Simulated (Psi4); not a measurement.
**BH3Se (SMILES B[SeH]) at BHLYP/def2-TZVP**

What is the vertical ionisation energy of BH3Se at BHLYP/def2-TZVP? 

The results are computed with Psi4 1.11.

## 1. The molecule

BH3Se: 5 atoms, total charge 0, spin state singlet. As SMILES, `B[SeH]`. The shape is that of a PBE0-D4/def2-TZVP optimisation.

Bond lengths: B1–Se2 1.899 Å, B1–H3 1.189 Å, B1–H4 1.191 Å, Se2–H5 1.470 Å. Angles: B1–Se2–H5 97.7°, Se2–B1–H3 121.0°, Se2–B1–H4 115.7°, H3–B1–H4 123.2°.

## 2. Energy and gradient at BHLYP/def2-TZVP

bh3se.inp reads:

```
memory 1600 mb

molecule molecule1 {
  0 1
  B     -0.114800    -0.638000     0.043400
  Se     1.035300     0.860500    -0.146800
  H     -1.293000    -0.499900     0.125400
  H      0.421600    -1.700900     0.073400
  H      0.000800     1.904800    -0.136900
  symmetry c1
}

set puream true
set e_convergence 1e-09
set d_convergence 1e-08
set scf_type pk
set dft_radial_points 99
set dft_spherical_points 590

energy_value, wavefunction = gradient('bhhlyp/def2-TZVP', return_wfn=True)
```

On the command line:

```sh
psi4 -i bh3se.inp -o bh3se.out -n 1
```

bh3se.out:

```text
[...]
  Running in c1 symmetry.
[...]
  Nuclear repulsion =   79.144119382984840
[...]
  Multiplicity = 1
[...]
  Nalpha       = 21
  Nbeta        = 21
[...]
    Number of basis functions: 97
[...]
   @RKS iter   1: -2427.53982616602934   -2.32070e+00   2.04046e-02 DIIS/ADIIS
[...]
   @RKS iter  11: -2428.18989866386119   -8.64020e-12   6.32079e-09 DIIS
[...]
    Orbital Energies [Eh]
    ---------------------
    Doubly Occupied:
       1A   -456.556065     2A    -59.060784     3A    -52.941615
       4A    -52.940205     5A    -52.940201     6A     -8.243130
       7A     -7.109717     8A     -6.108101     9A     -6.103115
      10A     -6.102236    11A     -2.323572    12A     -2.321647
      13A     -2.320301    14A     -2.316179    15A     -2.315841
      16A     -0.816260    17A     -0.576554    18A     -0.475065
      19A     -0.412978    20A     -0.371156    21A     -0.323435
[...]
  @RKS Final Energy: -2428.18989866386119
   => Energetics <=
    Nuclear Repulsion Energy =             79.1441193829848402
    One-Electron Energy =               -3536.0243749247392770
    Two-Electron Energy =                1075.8091530943238467
    DFT Exchange-Correlation Energy =     -47.1187962164303045
    Empirical Dispersion Energy =           0.0000000000000000
    VV10 Nonlocal Energy =                  0.0000000000000000
    Total Energy =                      -2428.1898986638611859
[...]
 Multipole Moments:
 ------------------------------------------------------------------------------------
     Multipole            Electronic (a.u.)      Nuclear  (a.u.)        Total (a.u.)
 ------------------------------------------------------------------------------------
 L = 1.  Multiply by 2.5417464519 to convert [e a0] to [Debye]
 Dipole X            :          4.1222866           -4.2990189           -0.1767323
 Dipole Y            :          3.3875372           -3.2094590            0.1780781
 Dipole Z            :         -0.5479597            0.5496862            0.0017265
 Magnitude           :                                                    0.2508966
[...]
  -Total Gradient:
     Atom            X                  Y                   Z
    ------   -----------------  -----------------  -----------------
       1        0.002901104317     0.005226413419    -0.000569864544
       2        0.003041278546    -0.004478968033     0.000063328411
       3       -0.005419570252     0.001024040159     0.000347746972
       4        0.003036520915    -0.004533887686     0.000067944205
       5       -0.003560149957     0.002762278198     0.000090916750
[...]
```

It took 27 s on 1 thread of AMD EPYC 7R43 (Zen 3), shared host; peak memory 0.76 GiB.

## 3. The doublet cation, same level

run.py reads:

```python
import psi4

psi4.set_memory(1600000000)
psi4.set_num_threads(1)
psi4.set_output_file('run.log', False)

geom = psi4.geometry("""
1 2
B     -0.114800    -0.638000     0.043400
Se     1.035300     0.860500    -0.146800
H     -1.293000    -0.499900     0.125400
H      0.421600    -1.700900     0.073400
H      0.000800     1.904800    -0.136900
symmetry c1
""")

psi4.set_options({
    'basis': 'def2-TZVP',
    'reference': 'uks',
    'puream': True,
    'e_convergence': 1e-09,
    'd_convergence': 1e-08,
    'scf_type': 'pk',
    'dft_radial_points': 99,
    'dft_spherical_points': 590,
    'maxiter': 200,
})

E, wfn = psi4.gradient('bhhlyp', return_wfn=True)
psi4.oeprop(wfn, 'LOWDIN_CHARGES', 'WIBERG_LOWDIN_INDICES', 'QUADRUPOLE', title='BHHLYP')
print('gradient / Eh bohr^-1')
print(E.np.round(6))
print(f'energy = {wfn.energy():.10f} Eh')
```

On the command line:

```sh
python run.py
```

run.log (excerpt; [...] marks lines left out):

```text
[...]
  Running in c1 symmetry.
[...]
  Nuclear repulsion =   79.144119382984840
[...]
  Multiplicity = 2
[...]
  Nalpha       = 21
  Nbeta        = 20
[...]
    Number of basis functions: 97
[...]
   @UKS iter   1: -2427.33056789794500   -2.11144e+00   1.90996e-02 DIIS/ADIIS
[...]
   @UKS iter  12: -2427.81759599767656   -1.95541e-11   8.66040e-09 DIIS
[...]
   @S^2 Observed:                7.541852952E-01
[...]
  @UKS Final Energy: -2427.81759599767656
   => Energetics <=
    Nuclear Repulsion Energy =             79.1441193829848402
    One-Electron Energy =               -3523.1649871219451597
    Two-Electron Energy =                1063.1774944734424935
    DFT Exchange-Correlation Energy =     -46.9742227321585375
    Empirical Dispersion Energy =           0.0000000000000000
    VV10 Nonlocal Energy =                  0.0000000000000000
    Total Energy =                      -2427.8175959976765625
[...]
  -Total Gradient:
     Atom            X                  Y                   Z
    ------   -----------------  -----------------  -----------------
       1        0.038658792074     0.054623962180    -0.006673808043
       2       -0.029951222690    -0.040444329157     0.005049076728
       3       -0.009617324953    -0.002276791335     0.000897341650
       4        0.001496469193    -0.009707532493     0.000535043055
       5       -0.000587382625    -0.002195322997     0.000192399450
[...]
 Multipole Moments:
 ------------------------------------------------------------------------------------
     Multipole            Electronic (a.u.)      Nuclear  (a.u.)        Total (a.u.)
 ------------------------------------------------------------------------------------
 L = 1.  Multiply by 2.5417464519 to convert [e a0] to [Debye]
 Dipole X            :          3.6998894           -4.2990189           -0.5991295
 Dipole Y            :          3.1105350           -3.2094590           -0.0989241
 Dipole Z            :         -0.4965029            0.5496862            0.0531833
 Magnitude           :                                                    0.6095659
 L = 2.  Multiply by 1.3450342976 to convert [e a0^2] to [Debye ang]
 Quadrupole XX       :        -55.8919852           40.5385314          -15.3534537
 Quadrupole XY       :        -35.1109917           35.5910057            0.4800139
[...]
```

The script printed:

```text
gradient / Eh bohr^-1
[[ 0.038659  0.054624 -0.006674]
 [-0.029951 -0.040444  0.005049]
 [-0.009617 -0.002277  0.000897]
 [ 0.001496 -0.009708  0.000535]
 [-0.000587 -0.002195  0.000192]]
energy = -2427.8175959977 Eh
```

Wall time 38 s (1 thread of AMD EPYC 7R43 (Zen 3), shared host); peak memory 0.76 GiB.

## 4. Summary of results

At BHLYP/def2-TZVP:

```
                                          quantity           value
                       singlet BH3Se: total energy  -2428.18990 Eh
                      singlet BH3Se: dipole moment          0.64 D
                        singlet BH3Se: HOMO energy        -8.80 eV
                        singlet BH3Se: LUMO energy        -0.45 eV
                      singlet BH3Se: HOMO–LUMO gap         8.35 eV
           singlet BH3Se: largest force on an atom      0.309 eV/Å
                      doublet cation: total energy  -2427.81760 Eh
doublet cation: HOMO energy (highest over α and β)       -17.08 eV
 doublet cation: LUMO energy (lowest over α and β)       -11.54 eV
                              doublet cation: ⟨S²⟩           0.754
          doublet cation: largest force on an atom      3.458 eV/Å
vertical ionisation energy (to the doublet cation)       10.131 eV
```

What this shows: Removing an electron at fixed nuclei costs 10.13 eV (977 kJ/mol). The largest force (singlet BH3Se) is 0.31 eV/Å: the shape isn't a stationary point for this species at this level. The negative HOMO energy of the first species, 8.80 eV, lies 1.33 eV below that difference.
